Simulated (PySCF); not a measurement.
# C₆H₁₄O₂S: NMR shifts in solvents

Aim: compute the NMR shifts of C₆H₁₄O₂S (`CCCS(=O)(=O)CCC`), and see what a dielectric continuum does where one was used.

The runs use PySCF 2.14.0, with density-fitted response routines of our own; the level of theory stands in each step. All values are computed, except where a source is named. Atoms are numbered from 0 throughout.

### 1 Starting geometry

23 atoms, charge 0, multiplicity 1; geometry from: GFN2-xTB. The atoms were then displaced at random by about 0.01 Å, so the start is not that level's minimum.

Bonds of the start (Å): C0–C1 1.53, C1–C2 1.50, C2–S3 1.86, S3–O4 1.45, S3–O5 1.44, S3–C6 1.80, C6–C7 1.52, C7–C8 1.51, C0–H9 1.11, C0–H10 1.10, C0–H11 1.06, C1–H12 1.09, C1–H13 1.10, C2–H14 1.08, C2–H15 1.11, C6–H16 1.09, C6–H17 1.09, C7–H18 1.11, C7–H19 1.09, C8–H20 1.08, C8–H21 1.10, C8–H22 1.06.

### 2 Geometry optimisation at PBE0-D3(BJ)/def2-SVP

What the job is given:

```
{"job": {"xc": "PBE0", "basis": "def2-SVP", "d3": "d3bj", "grid": 1, "shake": 0.01, "kind": "geom"}, "charge": 0, "multiplicity": 1}
C     -3.388310    -0.476660     0.666950
C     -2.828970     0.372340    -0.476320
C     -1.473320     0.925540    -0.129060
S     -0.179750    -0.415550    -0.187630
O     -0.321240    -1.079170    -1.470640
O     -0.330010    -1.236380     0.988030
C      1.403850     0.445350    -0.110350
C      2.494070    -0.604710    -0.030340
C      3.869180     0.001180     0.129010
H     -3.587250     0.169790     1.547430
H     -4.363080    -0.896980     0.368970
H     -2.714550    -1.243960     0.943950
H     -2.738340    -0.236070    -1.373120
H     -3.515000     1.204310    -0.712580
H     -1.118470     1.649640    -0.847940
H     -1.419430     1.352290     0.892380
H      1.375260     1.089300     0.772210
H      1.467180     1.054480    -1.006080
H      2.259280    -1.255030     0.836190
H      2.398980    -1.224260    -0.916030
H      4.601970    -0.789960     0.158510
H      4.108800     0.604470    -0.756260
H      3.946810     0.613550     0.988490
```

Run with:

```bash
$ OMP_NUM_THREADS=1 python probes_run.py task.json out
```

One launch serves the whole session: the jobs run in the order shown.

The log of the run:

```text
step   0  E = -784.67127124  max force = 0.034510
step   1  E = -784.67890135  max force = 0.011761
step   2  E = -784.67988781  max force = 0.003601
step   3  E = -784.68003463  max force = 0.001574
step   4  E = -784.68010234  max force = 0.000723
step   5  E = -784.68019559  max force = 0.001673
step   6  E = -784.68025699  max force = 0.001833
step   7  E = -784.68028578  max force = 0.000901
step   8  E = -784.68029323  max force = 0.000110
optimisation converged
```

Run time: 2.8 min. Hardware: 1 thread of Intel Xeon Platinum 8488C, shared host; peak memory 0.88 GiB.

Step by step:

| step | energy from step 0 (eV) | largest force component (eV/Å) |
| --- | --- | --- |
| 0 | 0.0000 | 1.7746 |
| 1 | -0.2076 | 0.6048 |
| 2 | -0.2345 | 0.1852 |
| 3 | -0.2385 | 0.0809 |
| 4 | -0.2403 | 0.0372 |
| 5 | -0.2428 | 0.0860 |
| 6 | -0.2445 | 0.0943 |
| 7 | -0.2453 | 0.0463 |
| 8 | -0.2455 | 0.0057 |

Distances of close pairs at the start and the end, largest changes first:

| bond | before (Å) | after (Å) | change (Å) |
| --- | --- | --- | --- |
| C2–S3 | 1.864 | 1.802 | -0.062 |
| C8–H22 | 1.058 | 1.102 | +0.044 |
| C0–H11 | 1.058 | 1.099 | +0.041 |
| S3–O5 | 1.442 | 1.465 | +0.023 |
| C8–H20 | 1.079 | 1.100 | +0.021 |
| C2–H14 | 1.080 | 1.101 | +0.021 |
| C1–C2 | 1.505 | 1.522 | +0.017 |
| C7–H19 | 1.085 | 1.102 | +0.017 |

The next job starts from the end point, and lists it.

```
                         at the end point                value
  point group (found at 0.08 Å tolerance)                   C1
rotational constants (GHz, main isotopes)  3.498, 0.686, 0.672
                        dipole moment (D)                 4.18
```

### 3 Shielding tensors: PBE0/pcSseg-1 in chloroform

What the job is given:

```
{"job": {"kind": "nmr", "xc": "PBE0", "basis": "pcSseg-1", "solvent": "chloroform", "pop": true}, "charge": 0, "multiplicity": 1}
C     -3.991918    -0.094397     0.710323
C     -3.276976     0.766451    -0.319713
C     -1.844210     1.128945     0.043049
S     -0.788884    -0.331721     0.046394
O     -0.995334    -1.029597    -1.224731
O     -0.972119    -1.049657     1.310361
C      0.880332     0.334415     0.043955
C      1.880817    -0.808183     0.102528
C      3.318831    -0.316541     0.099988
H     -4.013788     0.396533     1.696147
H     -5.031182    -0.280859     0.402581
H     -3.490576    -1.063662     0.839835
H     -3.258369     0.256767    -1.296611
H     -3.822704     1.712609    -0.471447
H     -1.407074     1.814603    -0.698930
H     -1.755358     1.573773     1.046301
H      0.958701     0.998686     0.919171
H      0.984042     0.928472    -0.877202
H      1.675013    -1.402512     1.006669
H      1.697012    -1.472926    -0.756532
H      4.021663    -1.161916     0.135108
H      3.545334     0.266685    -0.806720
H      3.527473     0.325540     0.970600
```

Method: GIAO PBE0/pcSseg-1 NMR shielding, non-relativistic, IEF-PCM chloroform.

The log of the run:

```text
coarse grid: 18992 points
cycle   1  E = -784.6976269105  dE =  1.448e+00  |g| = 1.146e+00  |ddm| = 4.236e+00
cycle   2  E = -784.1920891658  dE =  5.055e-01  |g| = 2.015e+00  |ddm| = 2.520e+00
cycle   3  E = -784.9358962254  dE = -7.438e-01  |g| = 1.703e-01  |ddm| = 1.786e+00
cycle   4  E = -784.9422350247  dE = -6.339e-03  |g| = 6.055e-02  |ddm| = 1.852e-01
cycle   5  E = -784.9431189017  dE = -8.839e-04  |g| = 9.870e-03  |ddm| = 5.016e-02
cycle   6  E = -784.9431402780  dE = -2.138e-05  |g| = 2.827e-03  |ddm| = 1.221e-02
cycle   7  E = -784.9431416883  dE = -1.410e-06  |g| = 9.938e-04  |ddm| = 2.760e-03
final grid: 176624 points
cycle   8  E = -785.0206664673  dE = -3.788e-05  |g| = 1.325e-02  |ddm| = 3.297e-02
cycle   9  E = -785.0206280285  dE =  3.844e-05  |g| = 1.912e-02  |ddm| = 2.577e-02
cycle  10  E = -785.0207044702  dE = -7.644e-05  |g| = 2.562e-03  |ddm| = 1.580e-02
cycle  11  E = -785.0207057009  dE = -1.231e-06  |g| = 1.704e-04  |ddm| = 1.956e-03
cycle  12  E = -785.0207057039  dE = -3.030e-09  |g| = 1.390e-04  |ddm| = 2.441e-04
cycle  13  E = -785.0207057071  dE = -3.180e-09  |g| = 4.389e-05  |ddm| = 1.275e-04
cycle  14  E = -785.0207057074  dE = -3.433e-10  |g| = 8.326e-06  |ddm| = 3.746e-05
converged SCF energy = -785.0207057074

GIAO shielding tensors (ppm)
atom      isotropic    diamagn.    paramagn.     s11        s22        s33       span
  0 C      169.631     245.063     -75.432    158.968    166.911    183.014     24.045
  1 C      166.800     246.490     -79.691    157.264    167.356    175.779     18.515
  2 C      124.376     260.428    -136.052    105.397    108.329    159.402     54.005
  3 S      181.906    1056.947    -875.041     33.478    197.122    315.119    281.641
  4 O      153.374     403.908    -250.534     74.395     96.163    289.563    215.168
  5 O      132.056     403.824    -271.769     71.082     84.969    240.115    169.033
  6 C      122.825     261.427    -138.601     96.678    106.014    165.785     69.107
  7 C      169.967     249.338     -79.371    162.651    171.752    175.498     12.847
  8 C      170.501     243.793     -73.292    161.750    162.834    186.919     25.169
  9 H       30.328      27.564       2.765     26.600     28.096     36.289      9.688
 10 H       30.129      24.395       5.734     25.425     27.018     37.942     12.516
 11 H       29.615      29.010       0.605     23.885     31.010     33.950     10.064
 12 H       29.041      30.221      -1.180     24.717     28.683     33.721      9.004
 13 H       29.567      27.506       2.061     23.730     27.911     37.059     13.329
 14 H       28.381      34.548      -6.168     23.923     29.028     32.191      8.269
 15 H       28.511      34.012      -5.501     25.064     28.536     31.932      6.868
 16 H       28.522      35.661      -7.138     24.718     29.808     31.041      6.323
 17 H       28.735      35.761      -7.026     24.886     29.791     31.527      6.641
 18 H       29.428      32.288      -2.860     23.462     30.666     34.155     10.693
 19 H       29.446      32.297      -2.851     23.376     30.684     34.278     10.901
 20 H       29.785      26.052       3.733     25.019     26.935     37.402     12.383
 21 H       30.314      28.235       2.079     25.757     28.473     36.713     10.956
 22 H       30.317      28.160       2.157     25.733     28.465     36.753     11.020
```

It took 48 s on 1 thread of Intel Xeon Platinum 8488C, shared host; peak memory 1.2 GiB.

Shifts follow as δ = σ(reference) − σ, with reference shieldings (ppm) from runs at the same level and on the same kind of geometry: 1H TMS 31.25, 13C TMS 185.2, 17O H2O 341.0, 33S CS2 495. The references are single molecules in the same continuum, so shifts against H2O, NH3, PH3, H3PO4 or CFCl3 are not on the usual liquid scales and can be off by tens of ppm. Atoms listed in one row are averaged.

| atoms | environment | σ (ppm) | δ (ppm) |
| --- | --- | --- | --- |
| C2, C6 | sp3 CH2 bonded to S | 123.6 | 61.6 |
| C1, C7 | sp3 CH2 | 168.4 | 16.8 |
| C0, C8 | methyl carbon | 170.1 | 15.1 |
| H14, H15, H16, H17 | hydrogen on an sp3 CH2 bonded to S | 28.54 | 2.71 |
| H12, H13, H18, H19 | hydrogen on an sp3 CH2 | 29.37 | 1.88 |
| H9, H10, H11, H20, H21, H22 | hydrogen on a methyl carbon | 30.08 | 1.17 |
| S3 | sulfone sulfur | 182 | 314 |
| O4, O5 | S=O oxygen | 142.7 | 198.3 |

The run also stored atomic charges by several schemes (e):

| atoms | Mulliken | IAO | Hirshfeld | ESP fit |
| --- | --- | --- | --- | --- |
| C0, C8 | -0.28 | -0.41 | -0.11 | -0.40 |
| C1, C7 | -0.29 | -0.25 | -0.06 | 0.29 |
| C2, C6 | -0.33 | -0.45 | -0.07 | -0.36 |
| S3 | 0.94 | 1.95 | 0.52 | 0.89 |
| O4, O5 | -0.59 | -0.92 | -0.35 | -0.55 |

Mayer bond orders: C0–C1 1.05, C1–C2 1.03, C2–S3 0.87, S3–O4 1.64, S3–O5 1.64, S3–C6 0.89, C6–C7 1.00, C7–C8 1.06.

### 4 NMR shieldings: PBE0/pcSseg-1 in methanol

Settings changed since step 3:

```diff
@@ -1,2 +1,2 @@
-{"job": {"kind": "nmr", "xc": "PBE0", "basis": "pcSseg-1", "solvent": "chloroform", "pop": true}, "charge": 0, "multiplicity": 1}
+{"job": {"kind": "nmr", "xc": "PBE0", "basis": "pcSseg-1", "solvent": "methanol", "pop": false}, "charge": 0, "multiplicity": 1}
 C     -3.991918    -0.094397     0.710323
```

With the program's defaults for keys left out, this is: GIAO PBE0/pcSseg-1 NMR shielding, non-relativistic, IEF-PCM methanol.

The log of the run:

```text
coarse grid: 18992 points
cycle   1  E = -784.7067761288  dE =  1.439e+00  |g| = 1.140e+00  |ddm| = 4.236e+00
cycle   2  E = -784.2410248076  dE =  4.658e-01  |g| = 1.959e+00  |ddm| = 2.408e+00
cycle   3  E = -784.9412563061  dE = -7.002e-01  |g| = 1.624e-01  |ddm| = 1.692e+00
cycle   4  E = -784.9470077812  dE = -5.751e-03  |g| = 5.704e-02  |ddm| = 1.736e-01
cycle   5  E = -784.9477928948  dE = -7.851e-04  |g| = 9.264e-03  |ddm| = 4.732e-02
cycle   6  E = -784.9478118118  dE = -1.892e-05  |g| = 2.554e-03  |ddm| = 1.135e-02
cycle   7  E = -784.9478129917  dE = -1.180e-06  |g| = 7.836e-04  |ddm| = 2.413e-03
final grid: 176624 points
cycle   8  E = -785.0253347189  dE = -3.837e-05  |g| = 1.312e-02  |ddm| = 3.287e-02
cycle   9  E = -785.0252993623  dE =  3.536e-05  |g| = 1.864e-02  |ddm| = 2.507e-02
cycle  10  E = -785.0253721749  dE = -7.281e-05  |g| = 2.419e-03  |ddm| = 1.512e-02
cycle  11  E = -785.0253732680  dE = -1.093e-06  |g| = 1.475e-04  |ddm| = 1.829e-03
cycle  12  E = -785.0253732711  dE = -3.123e-09  |g| = 1.018e-04  |ddm| = 2.044e-04
cycle  13  E = -785.0253732727  dE = -1.590e-09  |g| = 4.357e-05  |ddm| = 9.944e-05
cycle  14  E = -785.0253732730  dE = -3.295e-10  |g| = 8.105e-06  |ddm| = 3.573e-05
converged SCF energy = -785.0253732730

GIAO shielding tensors (ppm)
atom      isotropic    diamagn.    paramagn.     s11        s22        s33       span
  0 C      169.693     245.426     -75.733    159.175    166.646    183.258     24.083
  1 C      166.923     246.752     -79.829    157.507    167.265    175.996     18.489
  2 C      124.179     260.126    -135.947    105.081    107.719    159.736     54.654
  3 S      179.093    1057.055    -877.961     34.349    197.723    305.208    270.859
  4 O      158.448     404.316    -245.869     80.176     99.313    295.854    215.678
  5 O      137.156     404.211    -267.055     76.743     88.552    246.172    169.429
  6 C      122.892     261.238    -138.346     96.700    105.682    166.293     69.593
  7 C      169.965     249.574     -79.610    162.825    171.620    175.448     12.623
  8 C      170.843     243.651     -72.807    162.073    163.257    187.200     25.127
  9 H       30.277      27.564       2.713     26.557     28.025     36.248      9.691
 10 H       30.099      24.425       5.674     25.392     26.981     37.924     12.532
 11 H       29.776      29.276       0.500     24.078     31.211     34.039      9.960
 12 H       29.119      30.348      -1.230     24.803     28.769     33.783      8.980
 13 H       29.464      27.426       2.038     23.625     27.752     37.014     13.389
 14 H       28.207      34.291      -6.085     23.680     28.819     32.122      8.442
 15 H       28.379      33.824      -5.444     24.859     28.380     31.899      7.041
 16 H       28.368      35.472      -7.105     24.475     29.626     31.003      6.528
 17 H       28.582      35.574      -6.992     24.646     29.612     31.489      6.843
 18 H       29.501      32.395      -2.894     23.545     30.775     34.183     10.638
 19 H       29.517      32.400      -2.884     23.458     30.786     34.306     10.848
 20 H       29.808      26.034       3.774     25.024     26.971     37.430     12.405
 21 H       30.265      28.159       2.106     25.675     28.419     36.700     11.025
 22 H       30.267      28.082       2.185     25.651     28.410     36.741     11.090
```

Wall time 45 s (1 thread of Intel Xeon Platinum 8488C, shared host); peak memory 1.2 GiB.

In short: δ C2 61.9, C1 17.0, C0 15.2, S3 316, H14 2.86, H12 1.84 ppm (means over like atoms).

[end of part 1 of 2]
